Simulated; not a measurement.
**BIr: equation of state with PBE**

The system is BIr.

```
CELL_PARAMETERS angstrom
2.73593 0.00000 0.00000
0.00000 2.73593 0.00000
0.00000 0.00000 2.73593
ATOMIC_POSITIONS crystal
B 0.50000 0.50000 0.50000
Ir 0.00000 0.00000 0.00000
```

The cell was built by a generator and needn't be a form met in nature.

| Property | Result |
| --- | --- |
| Program | unnamed code |
| Task | equation of state |
| Functional | PBE |
| Potentials or basis | built-in PAW |
| Cutoff | 420 eV |
| Density cutoff | 1680 eV |
| k mesh | 10 × 10 × 10 |
| Occupations | fermi-dirac, width 0.05 eV |
| Spin | no spin polarisation |

```yaml
Equilibrium_volume: 10.24 Å³/atom
Bulk_modulus: 342 GPa
Pressure_derivative_of_the_bulk_modulus: 4.6
```

Energy against volume, from the lowest point:
```csv
volume (Å³/atom),energy (meV/atom)
9.625,44.69
9.830,19.21
10.035,4.70
10.240,0.00
10.444,4.08
10.649,15.97
10.854,34.88
```


Spin-orbit coupling is left out, which matters for the levels of Ir.

A run of the PBE equation of state behind this (2 atoms in its input) took 7.4 s on one thread of Intel Xeon at 2.3 GHz. The host was shared, so the time is rough. The program was a development build.
